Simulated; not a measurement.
# Zn3H: from the start to rest

Aim: in Zn3H, a borrowed structure type, volume estimated, relax the atoms in a fixed cell, then read levels, charges and fields where it ends.

Program: an electronic-structure code. Level of theory: DFT, PBEsol, no spin polarisation, plane waves, PAW. These are calculated values, not measurements.

## 1. The structure

The structure is tetragonal, space group I4/mmm (No. 139). Conventional cell: a = 3.562 Å, b = 3.562 Å, c = 14.697 Å, α = 90.00°, β = 90.00°, γ = 90.00°. H (site symmetry 4mm) has 12 Zn at 2.48 to 2.64 Å as nearest neighbours. Zn (site symmetry mmm) is surrounded by 4 H at 2.48 Å and 8 Zn at 2.52 to 2.60 Å. Around Zn (site symmetry -4m2) lie 8 Zn at 2.52 Å and 4 H at 2.64 Å. Zn (site symmetry 4mm) is surrounded by 8 Zn at 2.52 to 2.60 Å and 4 H at 2.52 Å.

Coordinates:

```
H Zn
1.0
     0.00000    3.56207    0.00000
     3.56207    0.00000    0.00000
     1.78104    1.78104   -7.34866
H Zn
2 6
Direct
  0.11755 0.11755 0.76490
  0.88245 0.88245 0.23510
  0.50000 0.00000 0.00000
  0.00000 0.50000 0.00000
  0.75000 0.25000 0.50000
  0.25000 0.75000 0.50000
  0.62872 0.62872 0.74256
  0.37128 0.37128 0.25744
```

It starts from an earlier solution of the starting cell (checkpoint.read).

## 2. The relaxation

Contents of input.yaml:

```yaml
crystal:
  lattice:
    - [0.0, 3.562075, 0.0]
    - [3.562075, 0.0, 0.0]
    - [1.781037, 1.781037, -7.348658]
  atoms:
    - { symbol: H, position: [0.11755, 0.11755, 0.7649] }
    - { symbol: H, position: [0.88245, 0.88245, 0.2351] }
    - { symbol: Zn, position: [0.5, 0.0, 0.0] }
    - { symbol: Zn, position: [0.0, 0.5, 0.0] }
    - { symbol: Zn, position: [0.75, 0.25, 0.5] }
    - { symbol: Zn, position: [0.25, 0.75, 0.5] }
    - { symbol: Zn, position: [0.62872, 0.62872, 0.74256] }
    - { symbol: Zn, position: [0.37128, 0.37128, 0.25744] }
  symmetry: { tolerance: 0.0003 }
kpoints:
  mp_grid: { grid: [6, 6, 6], shift: [0, 0, 0] }
magnetization:
  spin_polarized: false
scf:
  occupations: { method: fermi_dirac }
  lower_state_search: "off"
hamiltonian:
  pseudopotentials: { kind: paw }
  xc: pbesol
basis:
  ecutwfc: 420
  fft_grid_basis: typed
relax:
  max_steps: 80
output:
  forces: true
  stress: true
  eigenvalues: true
  bader: true
  populations: true
  elf: true
  write_potential: true
  volumetric_format: npy
  dos:
    e_range: [-12, 8]
    de: 0.05
    projected: { site_lists: { H: [H], Zn: [Zn] } }
  write_density: true
checkpoint:
  read: saved_state
```

Command:

```sh
$ dft run input.yaml --threads 2 --pin off --max-ram 3584MiB --backend cpu --events-out ev --progress --plain --runs-dir out
```

The log of the run:

```text
Warning: output.stress: scf.convergence.dr2_threshold = 1e-7 eV (the SCF's general default) is looser than the 8e-10 eV advised for a printed stress (1e-10 eV for each atom of the cell: 8). What an SCF threshold leaves in a stress goes as its square root, and in the free energy as the threshold itself, and one threshold admits the most on a small cell: of the crystals measured, under no hybrid functional and no lock of the moments, on runs that ended without the residual-converged pass, on stresses that held no estimate of that error, the worst erred by over 100 MPa in a component at 1e-7 eV an atom and by under 5 at 1e-10. Every solve of this run answers to scf.convergence.dr2_threshold, and the tensor of one is reported: a single SCF on the reported geometry and on this run's grids (its basis.xc_grid and basis.ecutrho_ratio typed), with scf.convergence.dr2_threshold at 8e-10 eV or tighter, prints it and tightens no other solve. Else set scf.convergence.dr2_threshold to 8e-10 eV or tighter. The threshold is an SCF's pass mark: one that does not reach it within its budget of iterations ends unconverged, or closes short of it on a stop that the run arms, and scf.convergence.dr2_threshold's page says what that costs each kind of run
Warning: checkpoint.read: basis.xc_grid differs: saved 1, current 2 (points along each axis for each point of the dense box; where the key is left out runs that use forces, runs that use the stress, dielectric runs by a finite field, finite-displacement phonons, runs of phonons.displacement_patterns under a GGA or a meta-GGA, phonons by method: dfpt, dielectric runs by the response, runs on support functions, runs on PAW files under a meta-GGA or a hybrid on one, runs at kind: all_electron or under a hybrid on a GGA, runs under a text's formulas of a gradient, and runs on PAW files that evaluate rPW86 or Becke's exchange or LYP's correlation can take a finer level, which can go by the root key accuracy; a number is taken as typed: the saved number, typed, holds this deck to the state's level, where the deck is accepted there); the SCF iterates at this deck's level from the saved density; a trajectory continued from that state goes on on another energy surface; basis.xc_grid: 1, typed and accepted, keeps it on the saved one
Warning: RAYON_NUM_THREADS=2 ignored (pool sized by the plan → 2); use --threads N
Engine: dft, x86_64-unknown-linux-gnu
Pseudopotentials: kind: paw
Pseudopotential: H, paw, valence charge 1, recommended cutoff 420 eV (normal), H.paw
Pseudopotential: Zn, paw, valence charge 12, recommended cutoff 420 eV (normal), Zn.paw
Functional definition: PBEsol
  exchange = pbesol_x
  correlation = pbesol_c
Crystal: 8 atoms, lattice volume = 93.243 Å³
Basis set: ecut = 420 eV, 1825 PW (Γ), exchange–correlation on 48×48×108 points (8 copies of the dense FFT grid, shifted against one another)
Bands: 45, of which v1, the nominal top of the filled ones, is band 37 counted from 1 (36 counted from 0)
Symmetry: 16 space group operations
Space group: I4/mmm (ITA 139), of the structure as read, at distance tolerance 1.4e-3 Å
k-points: 30 of 216
Non-local potential: H, projectors of the file, l = 0: 2, l = 1: 1
Non-local potential: Zn, projectors of the file, l = 0: 2, l = 1: 2, l = 2: 3, l = 3: 1
PAW form: soft (Blöchl's): semilocal exchange-correlation on the pseudo side does not see the compensation charge
PAW frozen core: Zn, regenerated for the run's functional, and the local potential with it (the file was generated under x = pbe(κ = 0.804, μ = 0.2195149727645171), c = pbe(β = 0.06672455060314922))
PAW one-centre angular grid: H, 110 points (default); XC on 64 Gauss nodes
PAW one-centre angular grid: Zn, 590 points (default); XC on 64 Gauss nodes
Initial density: read from a saved state, or passed on in memory by an earlier SCF of this step, an earlier step, the calling program or the single point that the run made first
Initial wavefunctions: pseudopotential atomic-orbital guess
Functional: x = pbesol(κ = 0.804, μ = 0.12345679012345678), c = pbesol(β = 0.046)
iter 1 solved again at ethr=1.75e-6 eV; its pass at ethr=3.10e-3 eV (dr2=1.29e-3 eV) is discarded
SCF iter   1: F=—  HF=-19712.996200 eV  |F-HF|=—  |Δ(HF+E_count)|=         —  Δρ=1.16e-3  dr2=1.34e-3  ethr=1.75e-6  ⟨swp⟩=2.2  Hψ=8789  notcnv=0
preconditioner: auto → Kerker (q_TF=auto, 2.625 Å⁻¹)  [metal: Δε(μ)=0.007 eV  Ē_g=10.700 eV  σ=0.100 eV  W_gap=0.02  n_scr=26 (ndim 8)  ℏωp=33.1 eV  f_vac=0.000  D(μ)=2.39/eV (n_scr^D=12)]
SCF iter   2: F=—  HF=-19712.996054 eV  |F-HF|=—  |Δ(HF+E_count)|=   1.46e-4  Δρ=6.14e-4  dr2=5.03e-4  ethr=1.75e-6  ⟨swp⟩=2.2  Hψ=2397  notcnv=0
SCF iter   3: F=—  HF=-19712.996001 eV  |F-HF|=—  |Δ(HF+E_count)|=   5.27e-5  Δρ=4.45e-4  dr2=2.13e-4  ethr=6.80e-7  ⟨swp⟩=2.0  Hψ=2391  notcnv=0
SCF iter   4: F=—  HF=-19712.995912 eV  |F-HF|=—  |Δ(HF+E_count)|=   8.90e-5  Δρ=1.35e-4  dr2=1.48e-5  ethr=2.88e-7  ⟨swp⟩=2.0  Hψ=2433  notcnv=0
SCF iter   5: F=—  HF=-19712.995900 eV  |F-HF|=—  |Δ(HF+E_count)|=   1.20e-5  Δρ=4.63e-5  dr2=1.12e-6  ethr=2.00e-8  ⟨swp⟩=2.0  Hψ=2430  notcnv=0
SCF iter   6: F=—  HF=-19712.995899 eV  |F-HF|=—  |Δ(HF+E_count)|=   8.04e-7  Δρ=2.01e-5  dr2=2.54e-7  ethr=1.52e-9  ⟨swp⟩=2.0  Hψ=2449  notcnv=0
SCF iter   7: F=-19712.995899 eV  HF=-19712.995899 eV  |F-HF|=9.17e-9  |Δ(HF+E_count)|=   4.25e-8  Δρ=7.46e-6  dr2=4.06e-8  ethr=1.35e-10  ⟨swp⟩=8.7  Hψ=9248  notcnv=0
SCF 1 converged in 7 iterations: F = -19712.995899 eV  dr2 = 4.06e-8
relax step   1: F+E_penalty+E_count = -19712.99589935 eV  Δ(F+E_penalty+E_count) = +0.000e0 eV  max|allowed force component| = 2.867e-1 eV/Å  Δτ_max = 0.0000 Å  (7 SCF iters, accepted)
Initial density: handed on by an earlier stage of this run
Initial wavefunctions: those handed on with the density
iter 1 solved again at ethr=1.70e-5 eV; its pass at ethr=3.10e-3 eV (dr2=1.26e-2 eV) is discarded
SCF iter   1: F=—  HF=-19713.073311 eV  |F-HF|=—  |Δ(HF+E_count)|=         —  Δρ=2.41e-3  dr2=1.33e-2  ethr=1.70e-5  ⟨swp⟩=1.3  Hψ=4443  notcnv=0  defer=25
preconditioner: auto → Kerker (q_TF=auto, 2.625 Å⁻¹)  [metal: Δε(μ)=0.096 eV  Ē_g=10.730 eV  σ=0.100 eV  W_gap=0.23  n_scr=26 (ndim 8)  ℏωp=33.1 eV  f_vac=0.000  D(μ)=2.23/eV (n_scr^D=12)]
SCF iter   2: F=—  HF=-19713.071994 eV  |F-HF|=—  |Δ(HF+E_count)|=   1.32e-3  Δρ=1.56e-3  dr2=4.91e-3  ethr=1.70e-5  ⟨swp⟩=1.0  Hψ=1321  notcnv=0  defer=25
SCF iter   3: F=—  HF=-19713.071730 eV  |F-HF|=—  |Δ(HF+E_count)|=   2.65e-4  Δρ=1.29e-3  dr2=1.56e-3  ethr=6.64e-6  ⟨swp⟩=2.0  Hψ=2307  notcnv=0  defer=25
SCF iter   4: F=—  HF=-19713.071072 eV  |F-HF|=—  |Δ(HF+E_count)|=   6.58e-4  Δρ=2.51e-4  dr2=3.84e-5  ethr=2.11e-6  ⟨swp⟩=2.0  Hψ=2391  notcnv=0  defer=25
SCF iter   5: F=-19713.071069 eV  HF=-19713.071072 eV  |F-HF|=2.28e-6  |Δ(HF+E_count)|=   2.61e-8  Δρ=4.98e-5  dr2=2.80e-6  ethr=6.94e-9  ⟨swp⟩=11.9  Hψ=11869  notcnv=0
SCF 2 converged in 5 iterations: F = -19713.071069 eV  dr2 = 2.80e-6
relax step   2: F+E_penalty+E_count = -19713.07106942 eV  Δ(F+E_penalty+E_count) = -7.517e-2 eV  max|allowed force component| = 3.551e-1 eV/Å  Δτ_max = 0.1391 Å  (5 SCF iters, dr2 threshold 5.14e-6 eV, accepted)
SCF iter   1: F=—  HF=-19713.267833 eV  |F-HF|=—  |Δ(HF+E_count)|=         —  Δρ=3.24e-3  dr2=2.35e-2  ethr=3.43e-4  ⟨swp⟩=4.1  Hψ=3775  notcnv=0  defer=18
preconditioner: auto → Kerker (q_TF=auto, 2.625 Å⁻¹)  [metal: Δε(μ)=0.027 eV  Ē_g=10.793 eV  σ=0.100 eV  W_gap=0.07  n_scr=26 (ndim 8)  ℏωp=33.1 eV  f_vac=0.000  D(μ)=2.33/eV (n_scr^D=12)]
SCF iter   2: F=—  HF=-19713.265465 eV  |F-HF|=—  |Δ(HF+E_count)|=   2.37e-3  Δρ=2.19e-3  dr2=9.21e-3  ethr=3.18e-5  ⟨swp⟩=1.1  Hψ=1593  notcnv=0  defer=18
SCF iter   3: F=—  HF=-19713.264992 eV  |F-HF|=—  |Δ(HF+E_count)|=   4.73e-4  Δρ=1.83e-3  dr2=3.19e-3  ethr=1.24e-5  ⟨swp⟩=2.0  Hψ=2341  notcnv=0  defer=18
SCF iter   4: F=—  HF=-19713.263623 eV  |F-HF|=—  |Δ(HF+E_count)|=   1.37e-3  Δρ=2.76e-4  dr2=7.14e-5  ethr=4.32e-6  ⟨swp⟩=2.0  Hψ=2396  notcnv=0  defer=18
SCF iter   5: F=-19713.263613 eV  HF=-19713.263623 eV  |F-HF|=1.06e-5  |Δ(HF+E_count)|=   3.60e-7  Δρ=8.67e-5  dr2=7.03e-6  ethr=1.07e-8  ⟨swp⟩=12.2  Hψ=12088  notcnv=0
SCF 3 converged in 5 iterations: F = -19713.263613 eV  dr2 = 7.03e-6
relax step   3: F+E_penalty+E_count = -19713.26361291 eV  Δ(F+E_penalty+E_count) = -1.925e-1 eV  max|allowed force component| = 6.045e-1 eV/Å  Δτ_max = 0.1928 Å  (5 SCF iters, dr2 threshold 7.88e-6 eV, accepted)
SCF iter   1: F=—  HF=-19713.490924 eV  |F-HF|=—  |Δ(HF+E_count)|=         —  Δρ=3.70e-3  dr2=1.84e-2  ethr=3.25e-4  ⟨swp⟩=4.2  Hψ=3811  notcnv=0  defer=16
preconditioner: auto → Kerker (q_TF=auto, 2.625 Å⁻¹)  [metal: Δε(μ)=0.099 eV  Ē_g=10.894 eV  σ=0.100 eV  W_gap=0.24  n_scr=26 (ndim 8)  ℏωp=33.1 eV  f_vac=0.000  D(μ)=2.51/eV (n_scr^D=20)]
SCF iter   2: F=—  HF=-19713.487793 eV  |F-HF|=—  |Δ(HF+E_count)|=   3.13e-3  Δρ=2.10e-3  dr2=6.22e-3  ethr=2.49e-5  ⟨swp⟩=1.0  Hψ=1591  notcnv=0  defer=17
SCF iter   3: F=—  HF=-19713.486862 eV  |F-HF|=—  |Δ(HF+E_count)|=   9.31e-4  Δρ=1.57e-3  dr2=2.10e-3  ethr=8.41e-6  ⟨swp⟩=2.0  Hψ=2408  notcnv=0  defer=17
SCF iter   4: F=—  HF=-19713.485906 eV  |F-HF|=—  |Δ(HF+E_count)|=   9.56e-4  Δρ=4.06e-4  dr2=1.46e-4  ethr=2.84e-6  ⟨swp⟩=2.0  Hψ=2418  notcnv=0  defer=17
SCF iter   5: F=—  HF=-19713.485881 eV  |F-HF|=—  |Δ(HF+E_count)|=   2.42e-5  Δρ=1.25e-4  dr2=1.26e-5  ethr=1.35e-7  ⟨swp⟩=12.2  Hψ=12174  notcnv=0
SCF iter   6: F=-19713.485871 eV  HF=-19713.485876 eV  |F-HF|=5.08e-6  |Δ(HF+E_count)|=   5.00e-6  Δρ=7.60e-5  dr2=4.12e-6  ethr=1.71e-8  ⟨swp⟩=11.9  Hψ=13224  notcnv=0
SCF 4 converged in 6 iterations: F = -19713.485871 eV  dr2 = 4.12e-6
```

(Part 1 of 2 ends here.)

Timing: the run behind this (8 atoms in its input) took 60 s of wall time on 2 threads of AMD EPYC 7R43 (Zen 3). The host was shared with other jobs. The program was a development build.
